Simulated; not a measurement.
# Monolayer Ti2CS2 (M2XT2-hcp type, a generated structure): relaxation and tunnelling images, part 2 of 3

The task: relax monolayer Ti2CS2 (M2XT2-hcp type, a generated structure) and compute the vacuum tail of its states by energy, as an STM tip samples it.

DFT PBE+D3(BJ), scalar-relativistic, plane waves, PAW. Earlier steps stand in the parts before.

### 4 Relaxing the atoms

Contents of input.yaml:

```yaml
crystal:
  lattice:
    - [3.1242176264, 0.0, 0.0]
    - [-1.5621088132, 2.7056518314, 0.0]
    - [0.0, 0.0, 23.7058176131]
  atoms:
    - { symbol: Ti, position: [0.3333333333, 0.6666666667, 0.5517638283] }
    - { symbol: Ti, position: [0.6666666667, 0.3333333333, 0.4482361663] }
    - { symbol: C, position: [0.0, 0.0, 0.4999999774] }
    - { symbol: S, position: [0.0, 0.0, 0.6203463577] }
    - { symbol: S, position: [0.0, 0.0, 0.3796536423] }
basis:
  ecutwfc: 420.0
  fft_grid_basis: typed
kpoints:
  mp_grid: { grid: [9, 9, 1] }
hamiltonian:
  xc: pbe
  dispersion: d3bj
  pseudopotentials: { kind: paw }
scf:
  occupations: { method: gaussian, width: 0.05 }
output:
  forces: true
  eigenvalues: true
efield:
  axis: 3
  dipole_correction: true
  ramp_width: 0.04
relax:
  adjacent_minimum: "off"
  f_tol: 0.04
  max_steps: 40
```

Command:

```sh
$ dft run input.yaml --threads 1 --pin off --max-ram 2211MiB --backend cpu --events-out ev --progress --plain --runs-dir out
```

Standard output:

```text
Warning: RAYON_NUM_THREADS=1 ignored (pool sized by the plan → 1); use --threads N
Engine: dft, aarch64-unknown-linux-gnu
Pseudopotentials: kind: paw
Pseudopotential: Ti, paw, valence charge 12, recommended cutoff 420 eV (normal), Ti.paw
Pseudopotential: C, paw, valence charge 4, recommended cutoff 420 eV (normal), C.paw
Pseudopotential: S, paw, valence charge 6, recommended cutoff 420 eV (normal), S.paw
Functional definition: PBE
  parameter kappa = 0.804
  parameter beta = 0.06672455060314922
  exchange = pbe_x(kappa = kappa, mu = beta*pi^2/3)
  correlation = pbe_c(beta = beta)
Crystal: 5 atoms, lattice volume = 200.386 Å³
Basis set: ecut = 420 eV, 3883 PW (Γ), exchange–correlation on 48×48×320 points (8 copies of the dense FFT grid, shifted against one another)
Bands: 25, of which v1, the nominal top of the filled ones, is band 20 counted from 1 (19 counted from 0)
Symmetry: 6 space group operations
k-points: 12 of 81 (time reversal used)
Non-local potential: Ti, projectors of the file, l = 0: 3, l = 1: 2, l = 2: 3, l = 3: 1
Non-local potential: C, projectors of the file, l = 0: 2, l = 1: 2, l = 2: 1
Non-local potential: S, projectors of the file, l = 0: 2, l = 1: 2, l = 2: 2
PAW form: soft (Blöchl's): semilocal exchange-correlation on the pseudo side does not see the compensation charge
PAW one-centre angular grid: Ti, 590 points (default); XC on 64 Gauss nodes
PAW one-centre angular grid: C, 110 points (default); XC on 64 Gauss nodes
PAW one-centre angular grid: S, 110 points (default); XC on 64 Gauss nodes
Initial density: superposition of atomic densities (neutral atoms: chi_scale 0, normalization atom), corrected by the library's trained network
Initial wavefunctions: pseudopotential atomic-orbital guess
Functional: x = pbe(κ = 0.804, μ = 0.2195149727645171), c = pbe(β = 0.06672455060314922)
SCF iter   1: F=—  HF=-7060.346412 eV  |F-HF|=—  |Δ(HF+E_count)|=         —  Δρ=5.68e-3  dr2=3.51e-1  ethr=1.77e-3  p=-0.000 e·Å  D=-1.30e-9 V/Å  ΔV_dip=0.00 eV  dr2_dipole=3.59e-6  V_vac-E_F(+/−)=6.51/6.51 eV  ⟨swp⟩=7.0  Hψ=1572  notcnv=0
efield: sawtooth ramp at fractional position 0.9800 (placed from the atoms, in the widest stretch of the axis that holds none; the zero of the levels goes with the place), width 0.0400; the density the first Hamiltonian is built on has a dipole p = -0.000 e·Å; the dipole correction subtracts the counter field D = -1.30e-9 V/Å, which shifts the + side's vacuum level by +0.00 eV against the − side's; the planar-averaged density in the ramp window peaks in size at 1.2e-5 e/Å³
preconditioner: auto → LDOS  [insulator: Δε(μ)=0.126 eV  Ē_g=6.799 eV  σ=0.050 eV  W_gap=0.73  n_scr=14 (ndim 8)  ℏωp=12.9 eV  f_vac=0.612  D(μ)=1.96/eV (n_scr^D=10)  ε∞_Penn≈4.6  β→1.0]
SCF iter   2: F=—  HF=-7060.333835 eV  |F-HF|=—  |Δ(HF+E_count)|=   1.26e-2  Δρ=4.73e-3  dr2=1.95e-1  ethr=8.77e-4  p=0.000 e·Å  D=2.22e-4 V/Å  ΔV_dip=-0.01 eV  dr2_dipole=2.17e-5  V_vac-E_F(+/−)=6.76/6.77 eV  ⟨swp⟩=2.7  Hψ=538  notcnv=0  defer=11
SCF iter   3: F=—  HF=-7060.310876 eV  |F-HF|=—  |Δ(HF+E_count)|=   2.30e-2  Δρ=9.31e-4  dr2=2.59e-3  ethr=4.88e-4  p=0.000 e·Å  D=7.70e-5 V/Å  ΔV_dip=-0.00 eV  dr2_dipole=1.96e-6  V_vac-E_F(+/−)=6.59/6.59 eV  ⟨swp⟩=2.1  Hψ=447  notcnv=0  defer=11
SCF iter   4: F=—  HF=-7060.310675 eV  |F-HF|=—  |Δ(HF+E_count)|=   2.01e-4  Δρ=2.70e-4  dr2=1.49e-4  ethr=6.48e-6  p=0.000 e·Å  D=1.25e-5 V/Å  ΔV_dip=-0.00 eV  dr2_dipole=1.36e-8  V_vac-E_F(+/−)=6.59/6.59 eV  ⟨swp⟩=2.8  Hψ=565  notcnv=0  defer=11
SCF iter   5: F=—  HF=-7060.310760 eV  |F-HF|=—  |Δ(HF+E_count)|=   8.54e-5  Δρ=1.02e-4  dr2=2.67e-5  ethr=3.73e-7  p=-0.000 e·Å  D=-3.81e-8 V/Å  ΔV_dip=0.00 eV  dr2_dipole=4.38e-8  V_vac-E_F(+/−)=6.58/6.58 eV  ⟨swp⟩=2.3  Hψ=519  notcnv=0  defer=11
SCF iter   6: F=-7060.310757 eV  HF=-7060.310756 eV  |F-HF|=7.40e-7  |Δ(HF+E_count)|=   3.87e-6  Δρ=2.52e-5  dr2=8.42e-7  ethr=6.67e-8  p=-0.000 e·Å  D=-3.08e-7 V/Å  ΔV_dip=0.00 eV  dr2_dipole=1.07e-10  V_vac-E_F(+/−)=6.58/6.58 eV  ⟨swp⟩=11.1  Hψ=1507  notcnv=0
SCF 1 converged in 6 iterations: F = -7060.310757 eV  dr2 = 8.42e-7
relax step   1: F+E_penalty+E_count = -7060.31075716 eV  Δ(F+E_penalty+E_count) = +0.000e0 eV  max|allowed force component| = 5.237e-2 eV/Å  Δτ_max = 0.0000 Å  (6 SCF iters, dr2 threshold 4.00e-5 eV, accepted)
Initial density: handed on by an earlier stage of this run
Initial wavefunctions: those handed on with the density
iter 1 solved again at ethr=1.67e-6 eV; its pass at ethr=3.10e-3 eV (dr2=6.67e-4 eV) is discarded
SCF iter   1: F=—  HF=-7060.310988 eV  |F-HF|=—  |Δ(HF+E_count)|=         —  Δρ=3.40e-4  dr2=6.50e-4  ethr=1.67e-6  p=-0.000 e·Å  D=-3.08e-7 V/Å  ΔV_dip=0.00 eV  dr2_dipole=4.09e-11  V_vac-E_F(+/−)=6.59/6.59 eV  ⟨swp⟩=1.6  Hψ=922  notcnv=0
efield: sawtooth ramp at fractional position 0.9800 (handed on by an earlier solve), width 0.0400; the density the first Hamiltonian is built on has a dipole p = -0.000 e·Å; the dipole correction subtracts the counter field D = -3.08e-7 V/Å, which shifts the + side's vacuum level by +0.00 eV against the − side's; the planar-averaged density in the ramp window peaks in size at 4.2e-6 e/Å³
preconditioner: auto → LDOS  [insulator: Δε(μ)=0.080 eV  Ē_g=6.745 eV  σ=0.050 eV  W_gap=0.59  n_scr=14 (ndim 8)  ℏωp=12.9 eV  f_vac=0.615  D(μ)=2.12/eV (n_scr^D=10)  ε∞_Penn≈4.6  β→1.0]
SCF iter   2: F=—  HF=-7060.310927 eV  |F-HF|=—  |Δ(HF+E_count)|=   6.07e-5  Δρ=1.93e-4  dr2=1.64e-4  ethr=1.62e-6  p=-0.000 e·Å  D=-9.00e-7 V/Å  ΔV_dip=0.00 eV  dr2_dipole=1.39e-11  V_vac-E_F(+/−)=6.59/6.59 eV  ⟨swp⟩=2.3  Hψ=413  notcnv=0
SCF iter   3: F=—  HF=-7060.310919 eV  |F-HF|=—  |Δ(HF+E_count)|=   8.02e-6  Δρ=3.76e-5  dr2=7.52e-6  ethr=4.09e-7  p=0.000 e·Å  D=1.93e-7 V/Å  ΔV_dip=-0.00 eV  dr2_dipole=1.79e-12  V_vac-E_F(+/−)=6.59/6.59 eV  ⟨swp⟩=2.5  Hψ=424  notcnv=0
SCF iter   4: F=—  HF=-7060.310883 eV  |F-HF|=—  |Δ(HF+E_count)|=   3.62e-5  Δρ=1.11e-5  dr2=3.32e-7  ethr=1.88e-8  p=-0.000 e·Å  D=-1.81e-7 V/Å  ΔV_dip=0.00 eV  dr2_dipole=1.46e-13  V_vac-E_F(+/−)=6.59/6.59 eV  ⟨swp⟩=3.2  Hψ=556  notcnv=0
SCF iter   5: F=-7060.310883 eV  HF=-7060.310883 eV  |F-HF|=3.17e-8  |Δ(HF+E_count)|=   1.69e-7  Δρ=2.74e-6  dr2=1.85e-8  ethr=2.50e-10  p=-0.000 e·Å  D=-1.06e-7 V/Å  ΔV_dip=0.00 eV  dr2_dipole=3.18e-15  V_vac-E_F(+/−)=6.59/6.59 eV  ⟨swp⟩=9.1  Hψ=1440  notcnv=0
SCF 2 converged in 5 iterations: F = -7060.310883 eV  dr2 = 1.85e-8
relax step   2: F+E_penalty+E_count = -7060.31088306 eV  Δ(F+E_penalty+E_count) = -1.259e-4 eV  max|allowed force component| = 9.156e-3 eV/Å  Δτ_max = 0.0033 Å  (5 SCF iters, accepted)
SCF converged after 5 iterations
Free energy (F): -7060.310883 eV
Harris-Foulkes:  -7060.310883 eV  (|F-HF|=3.17e-8)
Internal energy: -7060.308357 eV  (E = F + TS)
E sigma→0 (E₀):  -7060.309620 eV
Entropy (-TS):   -0.002526 eV (-0.505 meV/atom)
Fermi energy:    -0.542231 eV
Dipole field:    D = -0.000000 V/Å  (p = -0.000000 e·Å, saw-weighted, corrected)
Work function:   Φ+ = 6.5861 eV   Φ− = 6.5860 eV
Levels:          The Fermi level and band energies are counted from a zero that moves with the ramp; work functions are not
--- Per-component energies (eV) ---
  E_band       = -744.432198
  E_kinetic    = 850.373581
  E_local      = -37480.123695  (includes V_loc(G=0)·N_el)
  E_nonlocal   = 96.340088
  E_hartree    = 18313.271101
  E_xc         = -440.160501
  E_vxc        = -482.327420  (∫ρ·V_xc dr)
  E_paw        = -3392.977446  (= ΣΔE_a)
  E_vpaw       = -355.251657  (= ΣTr[D̂ρ^β])
  E_aug_tail   = 0.000266  (compensation charges beyond the density's cutoff)
  E_efield     = 0.000000  (sawtooth field / dipole correction)
  E_vefield    = -0.000000  (∫n·V_field dr)
  E_ewald      = 14994.725135
  E_disp       = -1.756887  (pairwise vdW)
  E_smearing   = -0.002526  (= −TS)
  E_closure    = 0.000000  (closes the sum)
  Σ components = -7060.310883   (vs F -7060.310883, Δ=0.00e0)
--- Forces (eV/Å), atoms counted from 1 ---
  atom   1  Ti     0.00000000     0.00000000    -0.00004152
  atom   2  Ti     0.00000000    -0.00000000     0.00004714
  atom   3  C     -0.00000000    -0.00000000    -0.00000777
  atom   4  S      0.00000000     0.00000000     0.00915644
  atom   5  S     -0.00000000    -0.00000000    -0.00915434
  max |Σ_I F_I| component: 4.95e-8 eV/Å
--- Band table (eV; the first three rows and the last of 12) ---
  k-point 0: bands = ["-56.9181", "-56.8787", "-33.2586", "-33.0827", "-33.0827", "-33.0540", "-33.0540", "-33.0042", "-13.6758", "-13.4008", "-10.8947", "-5.6140", "-3.1304", "-2.3652", "-2.3652", "-1.1000", "-0.8915", "-0.8915", "-0.1291", "-0.1291", "0.6381", "1.2643", "1.2643", "2.8194", "2.8194"]
  k-point 1: bands = ["-56.9126", "-56.8753", "-33.2492", "-33.1247", "-33.0942", "-33.0854", "-33.0588", "-32.9988", "-13.4953", "-13.2471", "-10.7950", "-5.4051", "-3.1164", "-2.7494", "-2.2987", "-1.4883", "-1.0231", "-0.8935", "-0.6148", "-0.4338", "0.7212", "1.0688", "1.4090", "2.4312", "2.8349"]
  k-point 2: bands = ["-56.8985", "-56.8671", "-33.2488", "-33.2176", "-33.1431", "-33.1214", "-33.0728", "-32.9953", "-12.9997", "-12.8210", "-10.5312", "-4.8832", "-3.6269", "-3.1329", "-2.5215", "-2.2482", "-1.9250", "-0.9945", "-0.9048", "-0.7619", "0.0357", "1.1286", "1.6394", "2.4635", "2.8939"]
  k-point 11: bands = ["-56.8558", "-56.8558", "-33.3447", "-33.2867", "-33.2867", "-33.2504", "-33.0377", "-33.0377", "-11.4765", "-11.4460", "-9.7632", "-4.4651", "-4.4651", "-4.0471", "-4.0471", "-3.6046", "-3.0715", "-3.0715", "-2.2971", "-0.9749", "0.9501", "0.9501", "2.4564", "2.4564", "3.2615"]
--- Relaxed structure (2 steps of the walk, 2 accepted, 0 SCFs on fresh bases) ---
  F+E_penalty+E_count = -7060.31088306 eV   max|allowed force component| = 9.156e-3 eV/Å
  atoms:
    - { symbol: Ti, position: [0.3333333333333333, 0.6666666666666667, 0.5516266270537907] }
    - { symbol: Ti, position: [0.6666666666666667, 0.3333333333333333, 0.44837334401101875] }
    - { symbol: C, position: [3.296306043687148e-23, 2.7286332142912386e-35, 0.5000000112870895] }
    - { symbol: S, position: [-9.232923170500156e-20, 2.171042948762159e-34, 0.6202514402716421] }
    - { symbol: S, position: [9.23191620804763e-20, -2.1591793260913275e-34, 0.3797485493764591] }
```

Wall time 13 s (1 thread of Arm Neoverse V1, shared host); peak memory 0.4 GiB.

Relaxation path:

```
step  E - E(step 1) (eV/cell)  largest force component (eV/Å)
   1                   0.0000                          0.0524
   2                  -0.0001                          0.0092
```

Step 1 is the start.

From the log: work function 6.59 eV.

### 5 Densities by energy window

The windows are in eV from the zero of bias; a denser mesh resolves them.

Contents of input.yaml:

```yaml
crystal:
  lattice:
    - [3.1242176264, 0.0, 0.0]
    - [-1.5621088132, 2.7056518314, 0.0]
    - [0.0, 0.0, 23.7058176131]
  atoms:
    - { symbol: Ti, position: [0.3333333333, 0.6666666667, 0.5516266271] }
    - { symbol: Ti, position: [0.6666666667, 0.3333333333, 0.448373344] }
    - { symbol: C, position: [0.0, 0.0, 0.5000000113] }
    - { symbol: S, position: [0.0, 0.0, 0.6202514403] }
    - { symbol: S, position: [0.0, 0.0, 0.3797485494] }
basis:
  ecutwfc: 420.0
  fft_grid_basis: typed
kpoints:
  mp_grid: { grid: [27, 27, 1] }
hamiltonian:
  xc: pbe
  dispersion: d3bj
  pseudopotentials: { kind: paw }
scf:
  occupations: { method: gaussian, width: 0.05 }
output:
  forces: true
  eigenvalues: true
  band_densities:
    - { e_range: [-2.0, -1.0] }
    - { e_range: [-1.0, -0.5] }
    - { e_range: [-0.5, -0.25] }
    - { e_range: [-0.25, 0.0] }
    - { e_range: [0.0, 0.25] }
    - { e_range: [0.25, 0.5] }
    - { e_range: [0.5, 1.0] }
    - { e_range: [1.0, 1.5] }
  band_residual_tolerance: 1.0e-05
  write_potential: true
  elf: true
  write_density: true
  volumetric_format: npy
efield:
  axis: 3
  dipole_correction: true
  ramp_width: 0.04
checkpoint:
  read: start.run
  write: ck
  compress: false
  write_wavefunctions: false
  write_every: 100000
```

Command:

```sh
$ dft run input.yaml --threads 1 --pin off --max-ram 2211MiB --backend cpu --events-out ev --progress --plain --runs-dir out
```

Standard output:

```text
Warning: RAYON_NUM_THREADS=1 ignored (pool sized by the plan → 1); use --threads N
[... 10 set-up lines as earlier in the session ...]
Crystal: 5 atoms, lattice volume = 200.386 Å³
Basis set: ecut = 420 eV, 3883 PW (Γ), exchange–correlation on 48×48×320 points (8 copies of the dense FFT grid, shifted against one another)
Bands: 25, of which v1, the nominal top of the filled ones, is band 20 counted from 1 (19 counted from 0)
[... 1 set-up line as earlier in the session ...]
k-points: 75 of 729 (time reversal used)
[... 7 set-up lines as earlier in the session ...]
Initial density: read from a saved state, or passed on in memory by an earlier SCF of this step, an earlier step, the calling program or the single point that the run made first
[... 2 set-up lines as earlier in the session ...]
iter 1 solved again at ethr=4.52e-7 eV; its pass at ethr=3.10e-3 eV (dr2=1.81e-4 eV) is discarded
SCF iter   1: F=—  HF=-7060.312938 eV  |F-HF|=—  |Δ(HF+E_count)|=         —  Δρ=2.99e-4  dr2=2.83e-4  ethr=4.52e-7  p=-0.000 e·Å  D=-8.92e-8 V/Å  ΔV_dip=0.00 eV  dr2_dipole=5.88e-11  V_vac-E_F(+/−)=6.53/6.53 eV  ⟨swp⟩=4.1  Hψ=15869  notcnv=0
efield: sawtooth ramp at fractional position 0.9800 (handed on by an earlier solve), width 0.0400; the density the first Hamiltonian is built on has a dipole p = -0.000 e·Å; the dipole correction subtracts the counter field D = -8.92e-8 V/Å, which shifts the + side's vacuum level by +0.00 eV against the − side's; the planar-averaged density in the ramp window peaks in size at 4.0e-6 e/Å³
preconditioner: auto → LDOS  [metal: Δε(μ)=0.015 eV  Ē_g=6.751 eV  σ=0.050 eV  W_gap=0.17  n_scr=14 (ndim 8)  ℏωp=12.9 eV  f_vac=0.615  D(μ)=2.41/eV (n_scr^D=10)  β→1.0]
SCF iter   2: F=—  HF=-7060.312911 eV  |F-HF|=—  |Δ(HF+E_count)|=   2.66e-5  Δρ=2.78e-4  dr2=2.55e-4  ethr=4.52e-7  p=-0.000 e·Å  D=-4.80e-7 V/Å  ΔV_dip=0.00 eV  dr2_dipole=5.38e-11  V_vac-E_F(+/−)=6.52/6.52 eV  ⟨swp⟩=2.1  Hψ=3263  notcnv=0
SCF iter   3: F=—  HF=-7060.312884 eV  |F-HF|=—  |Δ(HF+E_count)|=   2.75e-5  Δρ=3.20e-5  dr2=2.70e-6  ethr=4.52e-7  p=-0.000 e·Å  D=-1.51e-7 V/Å  ΔV_dip=0.00 eV  dr2_dipole=5.91e-12  V_vac-E_F(+/−)=6.52/6.52 eV  ⟨swp⟩=2.0  Hψ=2625  notcnv=0
SCF iter   4: F=—  HF=-7060.312852 eV  |F-HF|=—  |Δ(HF+E_count)|=   3.16e-5  Δρ=6.31e-6  dr2=6.61e-8  ethr=2.50e-10  p=-0.000 e·Å  D=-9.21e-8 V/Å  ΔV_dip=0.00 eV  dr2_dipole=9.88e-14  V_vac-E_F(+/−)=6.52/6.52 eV  ⟨swp⟩=16.0  Hψ=19826  notcnv=0
SCF iter   5: F=-7060.312852 eV  HF=-7060.312852 eV  |F-HF|=1.68e-9  |Δ(HF+E_count)|=   1.44e-7  Δρ=2.04e-6  dr2=1.90e-8  ethr=1.65e-10  p=-0.000 e·Å  D=-1.45e-7 V/Å  ΔV_dip=0.00 eV  dr2_dipole=2.58e-13  V_vac-E_F(+/−)=6.52/6.52 eV  ⟨swp⟩=10.5  Hψ=15717  notcnv=0
SCF 1 converged in 5 iterations: F = -7060.312852 eV  dr2 = 1.90e-8
NSCF: frozen V_eff on 12 k-points
efield: sawtooth ramp at fractional position 0.9800 (kept from the solve that this one continues, or follows in the run), width 0.0400; the density the first Hamiltonian is built on has a dipole p = -0.000 e·Å; the dipole correction subtracts the counter field D = -1.45e-7 V/Å, which shifts the + side's vacuum level by +0.00 eV against the − side's; the planar-averaged density in the ramp window peaks in size at 4.0e-6 e/Å³
WARN: The output density's exchange-correlation potential varies sharply where the density is thin. Do not read a vacuum level from v_tot or v_xc, or from such a field of the output density. On a cell that repeats whose density bears no net charge and no dipole along the vacuum's axis use v_es (v_loc + v_h of the components); under efield.dipole_correction with no amplitude use v_es + v_field, which holds any external_charges[].barrier, or the levels of the report's work_function block, which leave it out; under a non-zero efield.amplitude the vacuum is tilted and has no level; on a cell that repeats and bears such a dipole with no correction it is tilted too, and efield.dipole_correction with no amplitude gives each side of its ramp a level where efield: is served; in a cell that repeats whose density bears a net charge (total_charge, or a fill off its count) it is curved and has none; of a slab under crystal.periodic whose density bears no net charge use v_es, which has a level on each side, short of where the two are joined; of another it falls or rises all the way out and has none; of a slab beside external_charges read slab_vacuum_level instead, which it has where they leave it neutral. The grid or the basis barely resolves most such structure, and the values can differ between equally converged runs; as a rule a tighter scf.convergence.dr2_threshold does not remove it. Where the density itself ripples (under the LDA too) a higher basis.ecutwfc lessens it. The files hold the spikes' plane waves up to the density's cutoff. Files: v_tot_of_output_density and the like, and their columns of v_z.tsv (output.write_potential); v_xc_of_output_density and the like, and their columns of v_comp_z.tsv (output.write_potential_components). Measured: with its Gaussian average of σ = 0.25 Å subtracted twice, the exchange-correlation potential is over 0.1 eV at 11 of the grid points where the equally averaged density (valence and model cores) is under 1e-3 e/Å³, and 0.232 eV at the most among them, at an averaged density of 4.3e-9 e/Å³. See output.write_potential in the manual, Limitations
SCF converged after 5 iterations
Free energy (F): -7060.312852 eV
Harris-Foulkes:  -7060.312852 eV  (|F-HF|=1.68e-9)
Internal energy: -7060.309832 eV  (E = F + TS)
E sigma→0 (E₀):  -7060.311342 eV
Entropy (-TS):   -0.003020 eV (-0.604 meV/atom)
Fermi energy:    -0.479659 eV
Dipole field:    D = 0.000001 V/Å  (p = 0.000001 e·Å, saw-weighted, corrected)
Work function:   Φ+ = 6.5226 eV   Φ− = 6.5226 eV
Levels:          The Fermi level and band energies are counted from a zero that moves with the ramp; work functions are not
--- Per-component energies (eV) ---
  E_band       = -744.246528
  E_kinetic    = 850.410320
  E_local      = -37480.376529  (includes V_loc(G=0)·N_el)
  E_nonlocal   = 96.379437
  E_hartree    = 18313.471968
  E_xc         = -440.161584
  E_vxc        = -482.328994  (∫ρ·V_xc dr)
  E_paw        = -3393.001956  (= ΣΔE_a)
  E_vpaw       = -355.293208  (= ΣTr[D̂ρ^β])
  E_aug_tail   = 0.000266  (compensation charges beyond the density's cutoff)
  E_efield     = 0.000000  (sawtooth field / dipole correction)
  E_vefield    = 0.000000  (∫n·V_field dr)
  E_ewald      = 14994.725133
  E_disp       = -1.756887  (pairwise vdW)
  E_smearing   = -0.003020  (= −TS)
  E_closure    = 0.000000  (closes the sum)
  Σ components = -7060.312852   (vs F -7060.312852, Δ=0.00e0)
--- Forces (eV/Å), atoms counted from 1 ---
  atom   1  Ti     0.00000000     0.00000000     0.07873118
  atom   2  Ti     0.00000000    -0.00000000    -0.07872475
  atom   3  C     -0.00000000    -0.00000000    -0.00000755
  atom   4  S      0.00000000     0.00000000    -0.02538989
  atom   5  S      0.00000000    -0.00000000     0.02539091
  max |Σ_I F_I| component: 9.69e-8 eV/Å
--- Band table (eV; the first three rows and the last of 75) ---
  k-point 0: bands = ["-56.9093", "-56.8698", "-33.2511", "-33.0740", "-33.0740", "-33.0452", "-33.0452", "-32.9964", "-13.6725", "-13.3965", "-10.8981", "-5.6122", "-3.1275", "-2.3653", "-2.3653", "-1.0982", "-0.8859", "-0.8859", "-0.1243", "-0.1243", "0.6432", "1.2708", "1.2708", "2.8235", "2.8235"]
  k-point 1: bands = ["-56.9086", "-56.8694", "-33.2499", "-33.0791", "-33.0753", "-33.0489", "-33.0458", "-32.9955", "-13.6520", "-13.3792", "-10.8867", "-5.5883", "-3.1258", "-2.4109", "-2.3568", "-1.1430", "-0.8952", "-0.8846", "-0.1946", "-0.1683", "0.6622", "1.2577", "1.2943", "2.7174", "2.8216"]
  k-point 2: bands = ["-56.9068", "-56.8683", "-33.2466", "-33.0937", "-33.0793", "-33.0598", "-33.0473", "-32.9934", "-13.5912", "-13.3275", "-10.8531", "-5.5175", "-3.1207", "-2.5433", "-2.3330", "-1.2734", "-0.9300", "-0.8831", "-0.3799", "-0.2825", "0.7040", "1.1989", "1.3506", "2.5405", "2.8231"]
  k-point 74: bands = ["-56.8469", "-56.8469", "-33.3362", "-33.2782", "-33.2782", "-33.2417", "-33.0299", "-33.0299", "-11.4722", "-11.4415", "-9.7673", "-4.4641", "-4.4641", "-4.0438", "-4.0438", "-3.6029", "-3.0702", "-3.0702", "-2.2938", "-0.9725", "0.9552", "0.9552", "2.4630", "2.4630", "3.2680"]
--- Band densities, each state counted as filled ---
  window                                       electrons  max residual (eV)  cut levels
  e_range: [-2, -1]                             2.644719             3.4e-9           0
  e_range: [-1, -0.5]                           1.879287             3.5e-9           0
  e_range: [-0.5, -0.25]                        2.331962             3.2e-9           0
  e_range: [-0.25, 0]                           0.576132             2.7e-9           0
  e_range: [0, 0.25]                            0.674897             3.2e-6           0
  e_range: [0.25, 0.5]                          0.565158             2.9e-6           0
  e_range: [0.5, 1]                             0.477366             2.7e-6           0
  e_range: [1, 1.5]                             0.573388             3.4e-6           0
```

Run time: 69 s. Hardware: 1 thread of Arm Neoverse V1, shared host; peak memory 0.58 GiB.

This gives work function 6.52 eV.

band_densities.tsv:

```
# window	n_electrons	max_residual_ev	n_cut_levels
# fermi_ev = -0.479659
# range_zeros_ev = -0.479659
# range_zeros_ev: from where a range's energies are measured, in spin up and in spin down where the run solves two channels
e_range_-2_-1	2.644719	3.408e-9	0
e_range_-1_-0.5	1.879287	3.501e-9	0
e_range_-0.5_-0.25	2.331962	3.210e-9	0
e_range_-0.25_0	0.576132	2.677e-9	0
e_range_0_0.25	0.674897	3.158e-6	0
e_range_0.25_0.5	0.565158	2.903e-6	0
e_range_0.5_1	0.477366	2.708e-6	0
e_range_1_1.5	0.573388	3.388e-6	0
```

(Continued in part 3 of 3.)
